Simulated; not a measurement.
What does this script print? It uses the DFT code, driven from Python.

Script `ip_c3h5brs.py`:
```python
"""Vertical ionisation energy of C3H5BrS."""

import dft as az


def energy(molecule, charge=0, unpaired=0):
    calc = molecule.calculation().basis(gaussian="def2-TZVP").functional("r2scan0")
    if charge:
        calc = calc.charge(charge)
    if unpaired:
        calc = calc.spin("collinear", total=unpaired)
    report = calc.run(threads=1).report
    if report["published_state_doubts"]:
        print("  doubts:", report["published_state_doubts"])
    return report["free_energy_ev"]

molecule = (
    az.Crystal.molecule()
    .atom("C", (1.5265, 0.735, 0.8709))
    .atom("C", (0.9823, -0.2664, 0.1705))
    .atom("Br", (1.7969, -0.9396, -1.3695))
    .atom("S", (-0.4858, -1.0175, 0.6995))
    .atom("C", (-1.6467, -0.3136, -0.4944))
    .atom("H", (1.066, 1.1141, 1.7775))
    .atom("H", (2.4556, 1.201, 0.56))
    .atom("H", (-1.4152, -0.649, -1.5089))
    .atom("H", (-2.6592, -0.6432, -0.2463))
    .atom("H", (-1.6205, 0.7792, -0.4594))
)

# delta-SCF style differences, no relaxation
parent = energy(molecule, 0, 0)
cation = energy(molecule, 1, 1)
print(f"E(N)   = {parent:.5f} eV")
print(f"E(N-1) = {cation:.5f} eV  (1 unpaired)")
print(f"vertical ionisation energy {cation - parent:.3f} eV")
```

Output of `python ip_c3h5brs.py`:
```text
E(N)   = -84071.38872 eV
E(N-1) = -84062.59380 eV  (1 unpaired)
vertical ionisation energy 8.795 eV
```

At this unrelaxed geometry removing an electron costs 8.79 eV.

Caveats:
- Total energies depend on the basis set; only differences at equal settings carry meaning.
- The geometry is a force-field or estimated start, not a minimum of this method, and the basis set is short of its limit. All parts are taken at fixed geometry, without zero-point energy. At an unrelaxed start these energies can be a whole eV from those at the minimum, and a small affinity can change sign.
- Wall time of the script: 99 s on 1 thread of Arm Neoverse V1, with other jobs on the host, peak memory 0.9 GiB.
